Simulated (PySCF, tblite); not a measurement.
# C₄H₁₂AsBO₂: geometry, infrared bands and NMR shifts

Aim: predict the infrared bands and NMR shifts of C₄H₁₂AsBO₂ (`[H][As@OH24+]([H])([H])[B@H-](C)OCCC=O`).

Computed with tblite 0.8.0 and PySCF 2.14.0, with density-fitted response routines of our own, on a single molecule in the gas phase. Atoms are numbered from 0 throughout.

### 1 The molecule as given

20 atoms, charge 0, multiplicity 1; geometry from: force field or distance geometry start.

Bonds of the start (Å): C0–B1 1.59, B1–As2 2.06, B1–O3 1.49, O3–C4 1.41, C4–C5 1.52, C5–C6 1.50, C6–O7 1.23, C0–H8 1.11, C0–H9 1.11, C0–H10 1.11, B1–H11 1.18, As2–H12 1.58, As2–H13 1.56, As2–H14 1.55, C4–H15 1.11, C4–H16 1.12, C5–H17 1.11, C5–H18 1.12, C6–H19 1.09.

### 2 Optimising the geometry with GFN2-xTB

The job: settings as JSON, then the geometry in Å.

```
{"job": {"kind": "relax", "xc": "GFN2-xTB", "basis": "xTB"}, "charge": 0, "multiplicity": 1}
C     -2.277400    -0.816800    -1.100500
B     -1.254200     0.218000    -0.454100
As    -1.761000     0.537200     1.521500
O      0.117500    -0.368300    -0.514300
C      1.098000     0.638900    -0.499600
C      2.482300     0.007100    -0.419100
C      2.661000    -0.752100     0.860100
O      2.650800    -0.170100     1.942100
H     -3.300800    -0.379400    -1.090100
H     -2.294200    -1.765800    -0.522300
H     -1.993900    -1.024200    -2.150800
H     -1.326200     1.241700    -1.044600
H     -3.332100     0.401800     1.479700
H     -1.214500     1.985500     1.741200
H     -0.994100    -0.600300     2.238400
H      1.048000     1.222300    -1.444700
H      0.974300     1.344600     0.355600
H      2.632200    -0.686900    -1.276200
H      3.261800     0.805100    -0.469200
H      2.817400    -1.827700     0.843900
```

Run with:

```
> OMP_NUM_THREADS=1 python probes_run.py task.json out
```

One launch serves the whole session: the jobs run in the order shown.

Output:

```text
step      E/eV     max force
  0    -716.49174    2.562
  1    -716.72011    2.792
  2    -717.03557    1.340
  3    -717.37923    1.212
  4    -717.62563    1.162
  5    -717.75319    1.004
  6    -717.86796    0.728
  7    -717.98141    0.831
  8    -718.12009    0.892
  9    -718.26445    1.034
 10    -718.40177    1.062
 11    -718.52296    0.926
 12    -718.61898    0.775
 13    -718.68146    0.580
 14    -718.70855    0.448
 15    -718.72008    0.299
 16    -718.72826    0.237
 17    -718.73778    0.244
 18    -718.74708    0.241
 19    -718.75424    0.177
 20    -718.75885    0.151
 21    -718.76240    0.141
 22    -718.76628    0.140
 23    -718.77032    0.182
 24    -718.77424    0.204
 25    -718.77850    0.162
 26    -718.78339    0.158
 27    -718.78843    0.165
 28    -718.79356    0.167
 29    -718.79974    0.209
 30    -718.80784    0.198
 31    -718.81633    0.186
 32    -718.82291    0.207
 33    -718.82863    0.211
 34    -718.83546    0.272
 35    -718.84282    0.245
 36    -718.85136    0.245
 37    -718.86102    0.309
 38    -718.87591    0.393
 39    -718.89284    0.550
 40    -718.91476    0.558
 41    -718.92860    0.399
 42    -718.88683    1.234
 43    -718.94492    0.230
 44    -718.95164    0.190
 45    -718.96735    0.251
 46    -718.97469    0.259
 47    -718.99149    0.252
 48    -718.99953    0.247
 49    -719.01072    0.209
 50    -719.02079    0.254
 51    -719.03170    0.324
 52    -719.03571    0.620
 53    -719.04555    0.160
 54    -719.05064    0.132
 55    -719.05777    0.244
 56    -719.06237    0.282
 57    -719.06698    0.176
 58    -719.07141    0.176
 59    -719.07688    0.166
 60    -719.08224    0.207
 61    -719.08801    0.190
 62    -719.09333    0.189
 63    -719.09833    0.167
 64    -719.10289    0.157
 65    -719.10757    0.154
 66    -719.11277    0.155
 67    -719.11778    0.160
 68    -719.12140    0.114
 69    -719.12416    0.121
 70    -719.12690    0.125
 71    -719.12985    0.136
 72    -719.13265    0.116
 73    -719.13521    0.127
 74    -719.13770    0.134
 75    -719.14043    0.131
 76    -719.14309    0.152
 77    -719.14523    0.110
 78    -719.14679    0.109
 79    -719.14799    0.080
 80    -719.14912    0.078
 81    -719.15035    0.085
 82    -719.15189    0.129
 83    -719.15420    0.141
 84    -719.15691    0.155
 85    -719.15933    0.099
 86    -719.16113    0.094
 87    -719.16254    0.085
 88    -719.16418    0.094
 89    -719.16616    0.118
 90    -719.16849    0.119
 91    -719.17095    0.105
 92    -719.17374    0.119
 93    -719.17627    0.102
 94    -719.17866    0.112
 95    -719.18056    0.092
 96    -719.18251    0.108
 97    -719.18460    0.098
 98    -719.18697    0.098
 99    -719.18975    0.110
100    -719.19185    0.123
101    -719.19430    0.156
102    -719.19709    0.117
103    -719.19923    0.152
104    -719.20206    0.188
105    -719.20531    0.124
106    -719.20779    0.109
107    -719.21033    0.164
108    -719.21285    0.102
109    -719.21564    0.106
110    -719.21785    0.113
111    -719.21951    0.107
112    -719.22090    0.078
113    -719.22234    0.085
114    -719.22365    0.084
115    -719.22503    0.102
116    -719.22615    0.108
117    -719.22720    0.081
118    -719.22818    0.063
119    -719.22901    0.089
120    -719.22959    0.061
121    -719.23002    0.053
122    -719.23040    0.042
123    -719.23081    0.050
124    -719.23117    0.041
125    -719.23145    0.045
126    -719.23172    0.048
127    -719.23207    0.048
128    -719.23255    0.054
129    -719.23316    0.063
130    -719.23391    0.062
131    -719.23474    0.065
132    -719.23551    0.067
133    -719.23620    0.060
134    -719.23691    0.082
135    -719.23780    0.085
136    -719.23879    0.057
137    -719.23955    0.047
138    -719.23994    0.052
139    -719.24017    0.048
140    -719.24039    0.037
141    -719.24075    0.039
142    -719.24095    0.032
143    -719.24109    0.026
144    -719.24118    0.023
145    -719.24129    0.024
146    -719.24143    0.031
147    -719.24162    0.035
148    -719.24185    0.036
149    -719.24209    0.036
150    -719.24233    0.031
151    -719.24251    0.027
152    -719.24266    0.030
153    -719.24279    0.035
154    -719.24293    0.030
155    -719.24311    0.033
156    -719.24332    0.034
157    -719.24357    0.036
158    -719.24383    0.046
159    -719.24423    0.050
160    -719.24472    0.057
161    -719.24522    0.055
162    -719.24474    0.112
163    -719.24578    0.050
164    -719.24600    0.053
165    -719.24691    0.045
166    -719.24716    0.057
167    -719.24753    0.033
168    -719.24767    0.029
169    -719.24779    0.034
170    -719.24790    0.033
171    -719.24799    0.024
172    -719.24807    0.020
173    -719.24813    0.021
174    -719.24821    0.027
175    -719.24833    0.035
176    -719.24852    0.042
177    -719.24883    0.051
178    -719.24926    0.050
179    -719.24983    0.064
180    -719.25041    0.074
181    -719.25053    0.108
182    -719.25110    0.046
183    -719.25132    0.035
184    -719.25164    0.037
185    -719.25179    0.028
186    -719.25189    0.017
187    -719.25193    0.017
188    -719.25196    0.016
189    -719.25200    0.017
190    -719.25205    0.016
191    -719.25210    0.017
192    -719.25216    0.018
193    -719.25223    0.021
194    -719.25230    0.021
195    -719.25238    0.021
196    -719.25249    0.022
197    -719.25264    0.023
198    -719.25271    0.017
199    -719.25279    0.012
200    -719.25284    0.010
201    -719.25287    0.024
202    -719.25288    0.023
203    -719.25291    0.007
```

The steps of the relaxation: (not every step is listed)

```tsv
step	energy from step 0 (eV)	largest force (eV/Å)
0	0.0000	2.5617
1	-0.2284	2.7923
2	-0.5438	1.3400
3	-0.8875	1.2117
4	-1.1339	1.1620
5	-1.2614	1.0041
6	-1.3762	0.7285
7	-1.4897	0.8308
8	-1.6283	0.8916
27	-2.2967	0.1651
46	-2.4829	0.2594
65	-2.6158	0.1545
84	-2.6652	0.1552
103	-2.7075	0.1518
122	-2.7387	0.0422
141	-2.7490	0.0390
160	-2.7530	0.0570
179	-2.7581	0.0639
198	-2.7610	0.0175
199	-2.7610	0.0116
200	-2.7611	0.0104
201	-2.7611	0.0240
202	-2.7611	0.0229
203	-2.7612	0.0075
```

Distances of close pairs at the start and the end, largest changes first:

```tsv
bond	before (Å)	after (Å)	change (Å)
B1–As2	2.064	3.892	+1.827
B1–O3	1.493	1.331	-0.161
As2–H12	1.577	1.502	-0.075
As2–H13	1.563	1.502	-0.061
As2–H14	1.548	1.489	-0.059
C6–O7	1.229	1.197	-0.032
C0–H8	1.113	1.088	-0.026
C0–H9	1.111	1.088	-0.024
```

The next job starts from the end point, and lists it.

### 3 Vibrational analysis with GFN2-xTB

The job: settings as JSON, then the geometry in Å.

```
{"job": {"kind": "ir", "xc": "GFN2-xTB", "basis": "xTB"}, "charge": 0, "multiplicity": 1}
C     -2.263794    -0.759709    -1.384235
B     -0.878981    -0.042447    -1.635881
As    -1.032619     0.703947     2.180627
O     -0.208485     0.383613    -0.567379
C      1.053890     1.005506    -0.618792
C      2.157863    -0.020000    -0.355703
C      2.220927    -0.449185     1.085188
O      1.718893     0.126660     2.006776
H     -3.067541    -0.286344    -1.943319
H     -2.530317    -0.748292    -0.329613
H     -2.231642    -1.797096    -1.711759
H     -0.445429     0.110862    -2.727787
H     -2.520610     0.599138     2.001982
H     -1.255305     0.593650     3.662226
H     -0.946061    -0.780572     2.109266
H      1.206654     1.476794    -1.596433
H      1.069837     1.766348     0.169659
H      2.002077    -0.902905    -0.979548
H      3.132750     0.403218    -0.612320
H      2.812744    -1.372507     1.244011
```

Output:

```text
mode    cm-1     km/mol
  1      27.0      2.13
  2      56.2      2.24
  3      69.9      5.51
  4      79.1      1.31
  5      97.9      1.18
  6     101.3      3.01
  7     109.1      4.63
  8     143.4      1.42
  9     188.1      7.80
 10     191.1      7.63
 11     215.7      2.43
 12     240.5      0.97
 13     291.3      7.71
 14     393.3      9.80
 15     451.9      3.29
 16     650.6     10.77
 17     685.8      3.78
 18     713.0      8.96
 19     801.9      4.27
 20     896.0     53.35
 21     900.8     66.57
 22     930.3     33.06
 23     997.7     11.80
 24    1013.7    211.02
 25    1014.4      7.76
 26    1026.7    116.59
 27    1041.7    105.89
 28    1049.0    100.04
 29    1081.9     15.82
 30    1104.6      9.16
 31    1154.9     10.10
 32    1225.4     30.19
 33    1308.8     87.42
 34    1311.7    148.53
 35    1342.0    170.41
 36    1370.6     10.45
 37    1380.0     39.80
 38    1408.2     29.37
 39    1441.6      4.36
 40    1478.4      0.56
 41    1487.6      1.31
 42    1782.5    200.22
 43    1916.9    936.21
 44    1928.8    665.03
 45    2008.9    590.34
 46    2498.8    201.16
 47    2757.1    119.78
 48    2914.8     44.17
 49    2928.4     13.51
 50    2962.3      8.47
 51    2983.6     11.00
 52    3019.4     27.51
 53    3029.5     32.55
 54    3035.3     22.05
```

Which atoms move in the most intense modes:

```tsv
cm⁻¹	km/mol	atoms
1014	211.0	H13 34 %, H12 30 %, H14 26 %
1312	148.5	H15 41 %, B1 16 %, C4 13 %, O3 10 %
1342	170.4	B1 29 %, H16 25 %, O3 22 %
1782	200.2	C6 60 %, O7 39 %
1917	936.2	H12 69 %, H13 30 %
1929	665.0	H13 68 %, H12 29 %
2009	590.3	H14 97 %
2499	201.2	H11 93 %
```


### 4 Nuclear shieldings: PBE0/pcSseg-1

Same as in step 3 but for these lines:

```diff
@@ -1,2 +1,2 @@
-{"job": {"kind": "ir", "xc": "GFN2-xTB", "basis": "xTB"}, "charge": 0, "multiplicity": 1}
+{"job": {"kind": "nmr", "xc": "PBE0", "basis": "pcSseg-1"}, "charge": 0, "multiplicity": 1}
 C     -2.263794    -0.759709    -1.384235
```

With the program's defaults for keys left out, this is: GIAO PBE0/pcSseg-1 NMR shielding, non-relativistic, gas phase.

Output:

```text
coarse grid: 73256 points
cycle   1  E = -2569.6955354073  dE = -3.031e-03  |g| = 1.147e+00  |ddm| = 3.779e+00
cycle   2  E = -2569.2081539000  dE =  4.874e-01  |g| = 1.893e+00  |ddm| = 2.574e+00
cycle   3  E = -2569.8632549332  dE = -6.551e-01  |g| = 3.640e-01  |ddm| = 2.112e+00
cycle   4  E = -2569.8847800001  dE = -2.153e-02  |g| = 1.043e-01  |ddm| = 2.884e-01
cycle   5  E = -2569.8863279594  dE = -1.548e-03  |g| = 4.412e-02  |ddm| = 9.749e-02
cycle   6  E = -2569.8866503184  dE = -3.224e-04  |g| = 9.238e-03  |ddm| = 3.198e-02
cycle   7  E = -2569.8866664597  dE = -1.614e-05  |g| = 1.807e-03  |ddm| = 8.497e-03
cycle   8  E = -2569.8866671992  dE = -7.394e-07  |g| = 4.792e-04  |ddm| = 2.201e-03
final grid: 156000 points
cycle   9  E = -2569.8867817938  dE = -2.192e-08  |g| = 7.991e-04  |ddm| = 2.261e-03
cycle  10  E = -2569.8867814712  dE =  3.226e-07  |g| = 1.549e-03  |ddm| = 1.652e-03
cycle  11  E = -2569.8867819151  dE = -4.438e-07  |g| = 1.297e-04  |ddm| = 1.121e-03
cycle  12  E = -2569.8867819186  dE = -3.527e-09  |g| = 1.321e-05  |ddm| = 1.063e-04
cycle  13  E = -2569.8867819186  dE = -3.001e-11  |g| = 6.833e-06  |ddm| = 1.494e-05
converged SCF energy = -2569.8867819186

GIAO shielding tensors (ppm)
atom      isotropic    diamagn.    paramagn.     s11        s22        s33       span
  0 C      178.123     255.590     -77.467    160.892    180.099    193.378     32.486
  1 B       50.860     195.661    -144.801      8.138     50.337     94.104     85.966
  2 As    1943.103    2876.720    -933.617   1866.073   1941.885   2021.351    155.278
  3 O      104.009     401.177    -297.168    -85.031     84.330    312.728    397.759
  4 C      121.360     242.445    -121.086     90.543     99.340    174.196     83.653
  5 C      133.213     256.851    -123.638    103.158    132.715    163.765     60.607
  6 C      -17.052     247.104    -264.157   -109.269    -40.414     98.527    207.796
  7 O     -366.658     403.778    -770.436  -1008.290   -466.967    375.282   1383.573
  8 H       31.268      29.804       1.464     27.538     28.783     37.482      9.944
  9 H       31.179      34.687      -3.509     25.429     30.886     37.221     11.792
 10 H       31.461      31.173       0.288     27.954     28.903     37.527      9.572
 11 H       26.212      31.589      -5.378     25.138     25.980     27.517      2.378
 12 H       29.784      30.406      -0.622     21.961     25.360     42.031     20.070
 13 H       29.472      29.365       0.108     22.368     23.286     42.763     20.395
 14 H       30.246      32.180      -1.934     24.616     25.460     40.662     16.046
 15 H       27.791      29.796      -2.005     23.535     27.220     32.617      9.082
 16 H       26.178      29.553      -3.375     22.920     26.812     28.802      5.882
 17 H       29.133      32.837      -3.704     26.220     28.685     32.494      6.273
 18 H       29.270      28.963       0.307     26.339     26.959     34.512      8.173
 19 H       21.625      27.048      -5.423     19.263     20.596     25.016      5.753
```

Run time: 84 s. Hardware: 1 thread of Intel Xeon at 2.70GHz, shared host; peak memory 0.93 GiB.

The references, computed at this level on geometries of the same kind, shield at (ppm): 1H TMS 31.72, 13C TMS 186.9, 17O H2O 336.1, 11B BF3·OEt2 100.1, 75As AsH3 1989. Their shielding less the atom's gives the shift. The references are single molecules in the gas phase, so shifts against H2O, NH3, PH3, H3PO4 or CFCl3 are not on the usual liquid scales and can be off by tens of ppm. Shifts against hydride references such as AlH4− lie on their own scale. Each atom is listed at this fixed geometry, with no averaging over motion; a spectrum would average atoms that exchange fast.

```tsv
atoms	σ (ppm)	δ (ppm)
C6	-17.1	204.0
C4	121.4	65.6
C5	133.2	53.7
C0	178.1	8.8
H19	21.62	10.09
H16	26.18	5.54
H11	26.21	5.51
H15	27.79	3.93
H17	29.13	2.58
H18	29.27	2.45
H13	29.47	2.24
H12	29.78	1.93
H14	30.25	1.47
H9	31.18	0.54
H8	31.27	0.45
H10	31.46	0.26
B1	50.9	49.2
As2	1943	46
O7	-366.7	702.7
O3	104.0	232.1
```

Charges from the same density, by scheme (e):

```tsv
atoms	Mulliken	IAO	Hirshfeld	ESP fit
C0	-0.54	-0.59	-0.20	-0.62
B1	0.38	0.27	0.19	0.63
As2	-0.11	0.11	0.09	-0.04
O3	-0.49	-0.35	-0.13	-0.37
C4	0.09	-0.05	0.01	0.15
C5	-0.31	-0.33	-0.08	-0.09
C6	0.26	0.27	0.14	0.46
O7	-0.35	-0.37	-0.18	-0.41
```

Mayer bond orders: C0–B1 1.03, B1–As2 0.00, B1–O3 1.24, O3–C4 0.85, C4–C5 1.03, C5–C6 0.97, C6–O7 2.00.

### 5 Summary of results

| quantity | value |
| --- | --- |
| strongest single infrared mode (GFN2-xTB) | 1917 cm⁻¹, 936 km/mol |
| zero-point energy (GFN2-xTB) | 93.3 kcal/mol |
| 13C shifts against TMS (PBE0/pcSseg-1) | 204.0, 65.6, 53.7, 8.8 ppm |
| 1H shifts against TMS (PBE0/pcSseg-1) | 10.09, 5.54, 5.51, 3.93, 2.58, 2.45, 2.24, 1.93, 1.47, 0.54, 0.45, 0.26 ppm |
| 11B shifts against BF3·OEt2 (PBE0/pcSseg-1) | 49.2 ppm |
| 75As shifts against AsH3 (PBE0/pcSseg-1) | 46 ppm |
| 17O shifts against H2O (PBE0/pcSseg-1) | 702.7, 232.1 ppm |

In words: Relaxing lowered the energy by 2.761 eV in 203 steps; the close pair that moved most is B1–As2, from 2.064 to 3.892 Å. No mode is imaginary among the 54: a minimum at this level. The strongest single mode, at 1917 cm⁻¹, moves mainly H12. Unscaled tight-binding wavenumbers are off by several per cent, some by more. Its intensities can rank the bands wrongly. The structure rearranged or came apart on optimisation; the results belong to the end geometry, not to the formula as drawn. Shifts at one fixed geometry are not the observed spectrum, which averages over the motion. At PBE0/pcSseg-1: Shielding is most anisotropic at O7 (span 1384 ppm, paramagnetic term -770 ppm). Spin-orbit coupling is left out, which matters for shieldings and couplings at and beside the heavy atoms.
